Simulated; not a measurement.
# Ca2ZrN3: from a guess to a relaxed structure, part 2 of 3

Aim: relax a trial structure of Ca2ZrN3 and see where it ends.

DFT PBE, scalar-relativistic, plane waves, PAW.

## (5) Full relaxation

The end of the coarse run is made exact in the group found at a tolerance of 0.06 Å and reduced to its primitive cell.

File input.yaml:

```yaml
crystal:
  lattice:
    - [5.8598573178, 0.0, 0.0]
    - [-2.9299286589, 5.0747852998, 0.0]
    - [0.0, 0.0, 3.229216646]
  atoms:
    - { symbol: Ca, position: [0.3333333333, 0.6666666667, 0.0] }
    - { symbol: Ca, position: [0.6666666667, 0.3333333333, 0.0] }
    - { symbol: Zr, position: [0.0, 0.0, 0.0] }
    - { symbol: "N", position: [0.5, 0.0, 0.5] }
    - { symbol: "N", position: [0.5, 0.5, 0.5] }
    - { symbol: "N", position: [0.0, 0.5, 0.5] }
basis:
  ecutwfc: 420
kpoints:
  mp_grid: { grid: [6, 6, 12] }
hamiltonian:
  xc: pbe
scf:
  occupations: { method: gaussian, width: 0.1 }
output:
  forces: true
  stress: true
  eigenvalues: true
  write_density: true
  write_potential: true
  elf: true
  volumetric_format: npy
relax:
  adjacent_minimum: "off"
  f_tol: 0.01
  max_steps: 80
  cell: { stress_tol: 0.05 }
```

The run is started by

```console
> dft run input.yaml --threads 1 --pin off --max-ram 2560MiB --backend cpu --events-out ev --progress --plain --runs-dir out
```

The program printed:

```text
Warning: RAYON_NUM_THREADS=1 ignored (pool sized by the plan → 1); use --threads N
Engine: dft, x86_64-unknown-linux-gnu
Pseudopotentials: kind: paw
Pseudopotential: Ca, paw, valence charge 10, recommended cutoff 420 eV (normal), Ca.paw
Pseudopotential: Zr, paw, valence charge 12, recommended cutoff 420 eV (normal), Zr.paw
Pseudopotential: N, paw, valence charge 5, recommended cutoff 420 eV (normal), N.paw
Functional definition: PBE
  parameter kappa = 0.804
  parameter beta = 0.06672455060314922
  exchange = pbe_x(kappa = kappa, mu = beta*pi^2/3)
  correlation = pbe_c(beta = beta)
Crystal: 6 atoms, lattice volume = 96.029 Å³
Basis set: ecut = 420 eV, 1895 PW (Γ), exchange–correlation on 80×80×48 points (8 copies of the dense FFT grid, shifted against one another)
Bands: 30, of which v1, the nominal top of the filled ones, is band 24 counted from 1 (23 counted from 0)
Symmetry: 24 space group operations
Space group: P6/mmm (ITA 191), of the structure as read, at distance tolerance 4.6e-5 Å
k-points: 49 of 432
Non-local potential: Ca, projectors of the file, l = 0: 3, l = 1: 2, l = 2: 2
Non-local potential: Zr, projectors of the file, l = 0: 3, l = 1: 2, l = 2: 2, l = 3: 2
Non-local potential: N, projectors of the file, l = 0: 2, l = 1: 2, l = 2: 1
PAW form: soft (Blöchl's): semilocal exchange-correlation on the pseudo side does not see the compensation charge
PAW one-centre angular grid: Ca, 110 points (default); XC on 64 Gauss nodes
PAW one-centre angular grid: Zr, 590 points (default); XC on 64 Gauss nodes
PAW one-centre angular grid: N, 110 points (default); XC on 64 Gauss nodes
Initial density: superposition of atomic densities (neutral atoms: chi_scale 0, normalization atom), corrected by the library's trained network
Initial wavefunctions: pseudopotential atomic-orbital guess
Functional: x = pbe(κ = 0.804, μ = 0.2195149727645171), c = pbe(β = 0.06672455060314922)
SCF iter   1: F=—  HF=-8965.179313 eV  |F-HF|=—  |Δ(HF+E_count)|=         —  Δρ=1.08e-2  dr2=2.48e-1  ethr=1.77e-3  ⟨swp⟩=7.0  Hψ=6977  notcnv=0
preconditioner: auto → Kerker (q_TF=auto, 2.422 Å⁻¹)  [metal: Δε(μ)=0.017 eV  Ē_g=10.389 eV  σ=0.100 eV  W_gap=0.10  n_scr=26 (ndim 8)  ℏωp=22.4 eV  f_vac=0.000  D(μ)=3.96/eV (n_scr^D=32)]
SCF iter   2: F=—  HF=-8965.164456 eV  |F-HF|=—  |Δ(HF+E_count)|=   1.49e-2  Δρ=5.61e-3  dr2=7.26e-2  ethr=5.28e-4  ⟨swp⟩=1.0  Hψ=1862  notcnv=0
SCF iter   3: F=—  HF=-8965.158102 eV  |F-HF|=—  |Δ(HF+E_count)|=   6.35e-3  Δρ=9.22e-4  dr2=1.72e-3  ethr=1.54e-4  ⟨swp⟩=1.2  Hψ=1444  notcnv=0  defer=1
SCF iter   4: F=—  HF=-8965.157962 eV  |F-HF|=—  |Δ(HF+E_count)|=   1.39e-4  Δρ=1.92e-4  dr2=3.10e-5  ethr=3.66e-6  ⟨swp⟩=1.3  Hψ=1454  notcnv=0  defer=1
SCF iter   5: F=—  HF=-8965.157977 eV  |F-HF|=—  |Δ(HF+E_count)|=   1.43e-5  Δρ=5.23e-5  dr2=3.85e-6  ethr=6.59e-8  ⟨swp⟩=2.1  Hψ=2341  notcnv=0  defer=1
SCF iter   6: F=—  HF=-8965.157977 eV  |F-HF|=—  |Δ(HF+E_count)|=   4.00e-7  Δρ=1.18e-5  dr2=2.73e-7  ethr=8.18e-9  ⟨swp⟩=2.5  Hψ=2216  notcnv=0  defer=1
SCF iter   7: F=-8965.157977 eV  HF=-8965.157977 eV  |F-HF|=3.73e-9  |Δ(HF+E_count)|=  9.97e-10  Δρ=3.21e-6  dr2=1.51e-8  ethr=2.13e-10  ⟨swp⟩=10.2  Hψ=8771  notcnv=0
SCF 1 converged in 7 iterations: F = -8965.157977 eV  dr2 = 1.51e-8
relax step   1: F+E_penalty+E_count = -8965.15797695 eV  Δ(F+E_penalty+E_count) = +0.000e0 eV  max|allowed force component| = 9.252e-18 eV/Å  Δτ_max = 0.0000 Å  P = +0.147 GPa  Ω = 96.029 Å³  (7 SCF iters, dr2 threshold 1.00e-7 eV, accepted)
Crystal: 6 atoms, lattice volume = 95.839 Å³
Initial density: handed on by an earlier stage of this run
Initial wavefunctions: those handed on with the density
iter 1 solved again at ethr=3.97e-6 eV; its pass at ethr=3.10e-3 eV (dr2=1.87e-3 eV) is discarded
SCF iter   1: F=—  HF=-8965.158973 eV  |F-HF|=—  |Δ(HF+E_count)|=         —  Δρ=1.61e-3  dr2=1.93e-3  ethr=3.97e-6  ⟨swp⟩=2.0  Hψ=7860  notcnv=0
preconditioner: auto → Kerker (q_TF=auto, 2.423 Å⁻¹)  [metal: Δε(μ)=0.009 eV  Ē_g=10.454 eV  σ=0.100 eV  W_gap=0.05  n_scr=26 (ndim 8)  ℏωp=22.4 eV  f_vac=0.000  D(μ)=3.59/eV (n_scr^D=32)]
SCF iter   2: F=—  HF=-8965.158685 eV  |F-HF|=—  |Δ(HF+E_count)|=   2.89e-4  Δρ=8.88e-4  dr2=6.95e-4  ethr=3.97e-6  ⟨swp⟩=1.0  Hψ=1470  notcnv=0
SCF iter   3: F=—  HF=-8965.158510 eV  |F-HF|=—  |Δ(HF+E_count)|=   1.75e-4  Δρ=1.19e-4  dr2=1.66e-5  ethr=1.48e-6  ⟨swp⟩=2.6  Hψ=2482  notcnv=0
SCF iter   4: F=—  HF=-8965.158516 eV  |F-HF|=—  |Δ(HF+E_count)|=   5.75e-6  Δρ=2.91e-5  dr2=7.94e-7  ethr=3.53e-8  ⟨swp⟩=2.4  Hψ=2027  notcnv=0
iter 5 did not close the SCF: its close was put off for the readings that it lacked (scf_convergence_deferred on its scf_iter line)
SCF iter   5: F=-8965.158516 eV  HF=-8965.158516 eV  |F-HF|=2.20e-8  |Δ(HF+E_count)|=   2.19e-7  Δρ=8.18e-6  dr2=7.09e-8  ethr=1.69e-9  ⟨swp⟩=2.5  Hψ=2304  notcnv=0
SCF iter   6: F=-8965.158516 eV  HF=-8965.158516 eV  |F-HF|=2.51e-10  |Δ(HF+E_count)|=   3.40e-8  Δρ=1.99e-6  dr2=4.50e-9  ethr=1.51e-10  ⟨swp⟩=5.0  Hψ=8225  notcnv=0
SCF 2 converged in 6 iterations: F = -8965.158516 eV  dr2 = 4.50e-9
relax step   2: F+E_penalty+E_count = -8965.15851584 eV  Δ(F+E_penalty+E_count) = -5.389e-4 eV  max|allowed force component| = 1.619e-17 eV/Å  Δτ_max = 0.0000 Å  P = -0.060 GPa  Ω = 95.839 Å³  energy of the carried Pulay correction = +1.451e-4 eV  (6 SCF iters, dr2 threshold 6.00e-7 eV, accepted)
Crystal: 6 atoms, lattice volume = 95.960 Å³
iter 1 solved again at ethr=7.24e-7 eV; its pass at ethr=3.10e-3 eV (dr2=3.40e-4 eV) is discarded
SCF iter   1: F=—  HF=-8965.159852 eV  |F-HF|=—  |Δ(HF+E_count)|=         —  Δρ=7.41e-4  dr2=4.01e-4  ethr=7.24e-7  ⟨swp⟩=2.0  Hψ=7213  notcnv=0
preconditioner: auto → Kerker (q_TF=auto, 2.422 Å⁻¹)  [metal: Δε(μ)=0.007 eV  Ē_g=10.437 eV  σ=0.100 eV  W_gap=0.04  n_scr=26 (ndim 8)  ℏωp=22.4 eV  f_vac=0.000  D(μ)=3.54/eV (n_scr^D=32)]
SCF iter   2: F=—  HF=-8965.159800 eV  |F-HF|=—  |Δ(HF+E_count)|=   5.20e-5  Δρ=4.07e-4  dr2=1.43e-4  ethr=7.24e-7  ⟨swp⟩=1.0  Hψ=1470  notcnv=0
SCF iter   3: F=—  HF=-8965.159762 eV  |F-HF|=—  |Δ(HF+E_count)|=   3.76e-5  Δρ=5.74e-5  dr2=4.82e-6  ethr=3.04e-7  ⟨swp⟩=2.5  Hψ=2402  notcnv=0
iter 4 did not close the SCF: its close was put off for the readings that it lacked (scf_convergence_deferred on its scf_iter line)
SCF iter   4: F=-8965.159761 eV  HF=-8965.159761 eV  |F-HF|=4.11e-8  |Δ(HF+E_count)|=   9.84e-7  Δρ=2.04e-5  dr2=3.43e-7  ethr=1.03e-8  ⟨swp⟩=2.1  Hψ=1928  notcnv=0
iter 5 did not close the SCF: its close was put off for the readings that it lacked (scf_convergence_deferred on its scf_iter line)
SCF iter   5: F=-8965.159761 eV  HF=-8965.159761 eV  |F-HF|=6.92e-9  |Δ(HF+E_count)|=   6.09e-8  Δρ=5.44e-6  dr2=2.60e-8  ethr=7.30e-10  ⟨swp⟩=2.2  Hψ=2448  notcnv=0
SCF iter   6: F=-8965.159761 eV  HF=-8965.159761 eV  |F-HF|=4.09e-10  |Δ(HF+E_count)|=   1.23e-8  Δρ=1.27e-6  dr2=1.98e-9  ethr=5.54e-11  ⟨swp⟩=5.0  Hψ=8292  notcnv=0
SCF 3 converged in 6 iterations: F = -8965.159761 eV  dr2 = 1.98e-9
relax step   3: F+E_penalty+E_count = -8965.15976101 eV  Δ(F+E_penalty+E_count) = -1.245e-3 eV  max|allowed force component| = 4.626e-18 eV/Å  Δτ_max = 0.0000 Å  P = +0.012 GPa  Ω = 95.960 Å³  energy of the carried Pulay correction = +2.186e-5 eV  (6 SCF iters, dr2 threshold 6.00e-7 eV, accepted)
[... 12 lines left out ...]
relax step   4: F+E_penalty+E_count = -8965.15977611 eV  Δ(F+E_penalty+E_count) = -1.510e-5 eV  max|allowed force component| = 1.735e-18 eV/Å  Δτ_max = 0.0000 Å  P = +0.013 GPa  Ω = 95.960 Å³  stress off target by 5.16e-2 GPa  SCF on the basis re-selected at this cell (its energy is not comparable with the rows above)  (6 SCF iters)
[... 13 lines left out ...]
relax step   5: F+E_penalty+E_count = -8965.15976751 eV  Δ(F+E_penalty+E_count) = +8.598e-6 eV  max|allowed force component| = 9.252e-18 eV/Å  Δτ_max = 0.0000 Å  P = -0.001 GPa  Ω = 95.965 Å³  energy of the carried Pulay correction = -1.279e-5 eV  (6 SCF iters, accepted)
iter 1 solved again at ethr=2.21e-7 eV; its pass at ethr=3.10e-3 eV (dr2=1.04e-4 eV) is discarded
SCF iter   1: F=—  HF=-8965.159762 eV  |F-HF|=—  |Δ(HF+E_count)|=         —  Δρ=1.67e-6  dr2=6.80e-10  ethr=2.21e-7  ⟨swp⟩=2.9  Hψ=10292  notcnv=0
eigensolver tolerance schedule: the retry pair's looser diagonalisation over-reported the residual by 153004.61 of it (diagonalisation noise at an unbounded share of the residual, at the tolerance the schedule requests for it); recorded, not acted on — ethr = c·dr2/N_el stays at c = 1.0e-1
preconditioner: auto → Kerker (q_TF=auto, 2.422 Å⁻¹)  [metal: Δε(μ)=0.013 eV  Ē_g=10.439 eV  σ=0.100 eV  W_gap=0.08  n_scr=26 (ndim 8)  ℏωp=22.4 eV  f_vac=0.000  D(μ)=3.55/eV (n_scr^D=32)]
SCF iter   2: F=—  HF=-8965.159770 eV  |F-HF|=—  |Δ(HF+E_count)|=   8.05e-6  Δρ=7.57e-7  dr2=2.20e-10  ethr=1.45e-12  ⟨swp⟩=3.6  Hψ=3836  notcnv=0
SCF iter   3: F=—  HF=-8965.159770 eV  |F-HF|=—  |Δ(HF+E_count)|=  2.07e-10  Δρ=4.72e-7  dr2=7.72e-11  ethr=1.00e-12  ⟨swp⟩=1.0  Hψ=1470  notcnv=0
iter 4 did not close the SCF: its close was put off for the readings that it lacked (scf_convergence_deferred on its scf_iter line)
SCF iter   4: F=-8965.159770 eV  HF=-8965.159770 eV  |F-HF|=1.82e-12  |Δ(HF+E_count)|=  1.38e-10  Δρ=2.60e-8  dr2=1.15e-12  ethr=1.00e-12  ⟨swp⟩=1.0  Hψ=1470  notcnv=0
iter 5 did not close the SCF: its close was put off for the readings that it lacked (scf_convergence_deferred on its scf_iter line)
SCF iter   5: F=-8965.159770 eV  HF=-8965.159770 eV  |F-HF|=0.00e0  |Δ(HF+E_count)|=    0.00e0  Δρ=1.20e-8  dr2=1.72e-13  ethr=1.00e-12  ⟨swp⟩=1.0  Hψ=1470  notcnv=0
iter 6 did not close the SCF: its close was put off for the readings that it lacked (scf_convergence_deferred on its scf_iter line)
SCF iter   6: F=-8965.159770 eV  HF=-8965.159770 eV  |F-HF|=0.00e0  |Δ(HF+E_count)|=    0.00e0  Δρ=3.51e-9  dr2=7.83e-15  ethr=1.00e-12  ⟨swp⟩=1.0  Hψ=1470  notcnv=0
iter 7 did not close the SCF: its close was put off for the readings that it lacked (scf_convergence_deferred on its scf_iter line)
SCF iter   7: F=-8965.159770 eV  HF=-8965.159770 eV  |F-HF|=1.82e-12  |Δ(HF+E_count)|=  1.82e-12  Δρ=7.00e-10  dr2=3.96e-16  ethr=1.00e-12  ⟨swp⟩=1.0  Hψ=1470  notcnv=0
SCF iter   8: F=-8965.159770 eV  HF=-8965.159770 eV  |F-HF|=3.64e-12  |Δ(HF+E_count)|=    0.00e0  Δρ=1.83e-10  dr2=4.33e-17  ethr=1.00e-12  ⟨swp⟩=2.0  Hψ=3883  notcnv=0
SCF 6 converged in 8 iterations: F = -8965.159770 eV  dr2 = 4.33e-17
relax step   6: F+E_penalty+E_count = -8965.15977028 eV  Δ(F+E_penalty+E_count) = -2.768e-6 eV  max|allowed force component| = 1.850e-17 eV/Å  Δτ_max = 0.0000 Å  P = -0.001 GPa  Ω = 95.965 Å³  stress off target by 1.33e-3 GPa  SCF on the basis re-selected at this cell (its energy is not comparable with the rows above)  (8 SCF iters)
basis re-selected at this cell: Δ(F+E_penalty+E_count) = -2.768e-6 eV, ΔP = +0.000 GPa vs the last step (what re-selecting the basis moved, of the pressure what is left beyond the Pulay correction that the steps carried, after the strain that the cell walked since its last selection, with what the two solves' SCF thresholds leave and, on support functions, any second-order correction that the steps lacked; it is no measure of the basis error at this ecutwfc). This SCF's stress stands 1.33e-3 GPa from its target on what of the cell is left free (relax.cell.stress_tol is 5.00e-2 GPa) and its largest allowed force component is 1.85e-17 eV/Å (relax.f_tol is 1.00e-2 eV/Å): within both
SCF converged after 8 iterations
Free energy (F): -8965.159770 eV
Harris-Foulkes:  -8965.159770 eV  (|F-HF|=3.64e-12)
Internal energy: -8965.142027 eV  (E = F + TS)
E sigma→0 (E₀):  -8965.150899 eV
Entropy (-TS):   -0.017744 eV (-2.957 meV/atom)
Fermi energy:    8.718428 eV
--- Per-component energies (eV) ---
  E_band       = -332.287300
  E_kinetic    = 1266.952022
  E_local      = -2528.191777  (includes V_loc(G=0)·N_el)
  E_nonlocal   = 349.304240
  E_hartree    = 800.225526
  E_xc         = -612.323447
  E_vxc        = -756.927597  (∫ρ·V_xc dr)
  E_paw        = -5050.182607  (= ΣΔE_a)
  E_vpaw       = -263.875514  (= ΣTr[D̂ρ^β])
  E_aug_tail   = 0.000274  (compensation charges beyond the density's cutoff)
  E_ewald      = -3190.926258
  E_smearing   = -0.017744  (= −TS)
  E_closure    = -0.000000  (closes the sum)
  Σ components = -8965.159770   (vs F -8965.159770, Δ=0.00e0)
--- Forces (eV/Å), atoms counted from 1 ---
  atom   1  Ca     0.00000000    -0.00000000     0.00000000
  atom   2  Ca     0.00000000     0.00000000    -0.00000000
  atom   3  Zr     0.00000000    -0.00000000     0.00000000
  atom   4  N     -0.00000000     0.00000000     0.00000000
  atom   5  N     -0.00000000     0.00000000     0.00000000
  atom   6  N     -0.00000000    -0.00000000     0.00000000
  max |Σ_I F_I| component: 5.78e-18 eV/Å
--- Stress (GPa, compression-positive) ---
       -0.001333      -0.000000      -0.000000
       -0.000000      -0.001333       0.000000
       -0.000000       0.000000       0.000957
  P = ⅓ Tr σ = -0.0006 GPa (-0.006 kbar)
--- Band table (eV; the first three rows and the last of 49) ---
  k-point 0: bands = ["-41.7572", "-28.8237", "-28.7580", "-19.7926", "-19.7926", "-19.2714", "-10.4336", "-10.4336", "-9.9507", "-9.9507", "-9.6707", "-9.5552", "-4.1158", "-2.5068", "-2.5068", "5.5665", "6.1524", "6.1524", "6.9246", "8.0723", "8.0723", "8.6831", "8.9193", "9.0788", "9.0788", "9.0792", "9.3913", "9.3913", "10.6813", "10.6813"]
  k-point 1: bands = ["-41.7548", "-28.8193", "-28.7541", "-19.7898", "-19.7898", "-19.2991", "-10.4165", "-10.4165", "-9.9440", "-9.9440", "-9.7452", "-9.5997", "-4.0122", "-2.5396", "-2.5396", "5.6852", "6.1330", "6.1330", "7.1317", "7.9749", "7.9749", "8.1243", "9.1020", "9.1507", "9.1507", "9.3231", "9.3231", "9.3958", "10.6078", "10.6078"]
  k-point 2: bands = ["-41.7483", "-28.8074", "-28.7434", "-19.7823", "-19.7823", "-19.3743", "-10.3691", "-10.3691", "-9.9381", "-9.9256", "-9.9256", "-9.7194", "-3.7349", "-2.6306", "-2.6306", "6.0123", "6.0688", "6.0688", "7.3704", "7.7552", "7.7552", "7.7752", "9.1640", "9.1642", "9.1642", "9.3131", "9.3131", "9.8998", "10.4330", "10.4330"]
  k-point 48: bands = ["-41.7215", "-28.7289", "-28.7289", "-19.7507", "-19.7507", "-19.6727", "-10.4066", "-10.4066", "-10.1973", "-10.0064", "-10.0064", "-9.8176", "-3.0460", "-2.8244", "-2.8244", "6.4976", "6.4976", "6.8363", "7.0947", "7.0947", "7.3388", "7.9470", "7.9470", "8.0095", "9.2098", "9.4701", "9.4701", "9.6913", "9.6913", "13.8423"]
--- Relaxed structure (4 steps of the walk, 4 accepted, 2 SCFs on fresh bases) ---
  F+E_penalty+E_count = -8965.15977028 eV   max|allowed force component| = 1.850e-17 eV/Å   (the final SCF, on the basis selected at the relaxed cell)
  cell:  # Å, volume = 95.9652 Å³
    - [5.84353218457629, -1.2835880523205254e-36, 0.0]
    - [-2.921766092288145, 5.060647319675043, 0.0]
    - [0.0, 0.0, 3.245130393342903]
  atoms:
    - { symbol: Ca, position: [0.3333333333333334, 0.666666666666667, 0.0] }
    - { symbol: Ca, position: [0.6666666666666667, 0.3333333333333334, 0.0] }
    - { symbol: Zr, position: [-2.929871362648372e-35, 2.6848989318712497e-36, 0.0] }
    - { symbol: N, position: [0.49999999999999994, 1.993084483168228e-36, 0.5] }
    - { symbol: N, position: [0.5, 0.5000000000000001, 0.5] }
    - { symbol: N, position: [8.326672684688674e-17, 0.5000000000000001, 0.5] }
```

It took 42 s on 1 thread of Intel Xeon Platinum 8488C (Sapphire Rapids), shared host; peak memory 0.51 GiB.

Step by step:

```csv
step,energy from step 1 (eV/cell),largest force component (eV/Å),pressure (GPa),volume (Å³)
1,0.0000,0.0000,0.15,96.03
2,-0.0005,0.0000,-0.06,95.84
3,-0.0018,0.0000,0.01,95.96
4,-0.0018,0.0000,0.01,95.96
5,-0.0018,0.0000,0.00,95.97
6,-0.0018,0.0000,0.00,95.97
```

Step 1 is the start. Steps 4, 6 each repeat the geometry before them on a plane-wave basis chosen anew, so the energy can jump there without any move.

|  | before | after | change |
| --- | --- | --- | --- |
| a (Å) | 5.860 | 5.844 | -0.3 % |
| b (Å) | 5.860 | 5.844 | -0.3 % |
| c (Å) | 3.229 | 3.245 | +0.5 % |
| volume (Å³/atom) | 16.00 | 15.99 | -0.1 % |
| shortest distance (Å) | 2.338 | 2.341 | +0.1 % |
| space group (0.01 Å) | P6/mmm | P6/mmm | same |

The run keeps the 24 symmetry operations of the start, so it could not have lowered the symmetry.

Density in a lattice plane of the grid's cell (edges 5.84 and 5.84 Å, at 0.000 of the third edge), which holds Ca and Zr.

Ten even steps from '0' (0.06 e/Å³) to '9' (6.73 e/Å³):
```
553100000000000000001355
421000000000000000001355
100000000000000000001222
000000001221000000000000
000000135653100000000000
000001479963000000000000
000002699841000000000000
000013687420000000000000
000012343100000000000000
000000100000000000100000
000000000000000134321000
000000000000002478631000
000000000000014899620000
000000000000036997410000
000000000000135653100000
000000000000012210000000
122210000000000000000000
455310000000000000000012
555310000000000000000135
355200000000000000000255
```
Columns run along the first of these edges and rows up along the second, over one cell in 24 and 20 even steps from the bottom left corner. Atoms in the plane (fractional): Ca at (0.33, 0.67), Ca at (0.67, 0.33), Zr at (1.00, 0.00).

ELF in the same plane.

Ten even steps from ' ' (0.00) to '@' (0.85):
```
==%%@@##::........            ........--%%@@%%==
@@@@**::....                    ......==%%@@@@@@
##++::..      ..::======--..        ..--##%%@@%%
::....      ::**@@@@@@@@##--      ....::--==++--
......    --##@@@@@@@@@@%%--    ................
....    ::##@@@@@@@@@@@@##..    ........    ....
....  ..++@@@@@@%%@@@@%%--    ......        ....
..    ..##@@@@@@@@@@%%--    ....              ..
..    ::**@@@@@@@@##--            ..::::..      
      ..==##%%##==..          ..==##%%##==..    
..      ..::::..            --##@@@@@@@@**::    
....              ....    --%%@@@@@@@@@@##..    
......        ......    --%%@@@@%%@@@@@@++..  ..
......    ........    ..##@@@@@@@@@@@@##::    ..
..................    --%%@@@@@@@@@@##--    ....
::--++==--::....      --##@@@@@@@@**::      ....
##%%@@%%##--..        ..--======::..      ..::++
@@@@@@@@%%==......                    ....::**@@
====%%@@%%--........            ........::##@@%%
  --%%@@**::............  ............::**@@%%--
```
Columns run along the first of these edges and rows up along the second, over one cell in 24 and 20 even steps from the bottom left corner. Atoms in the plane (fractional): Ca at (0.33, 0.67), Ca at (0.67, 0.33), Zr at (1.00, 0.00).

Both are smooth fields of the valence electrons: close to the nuclei they are not physical.

Outside the cores ELF peaks at 0.89 beside N, off the lines to its neighbours, 0.7 Å from N; 0.54 on the Zr–Zr line, 1.5 Å from Zr.

[end of part 2 of 3]
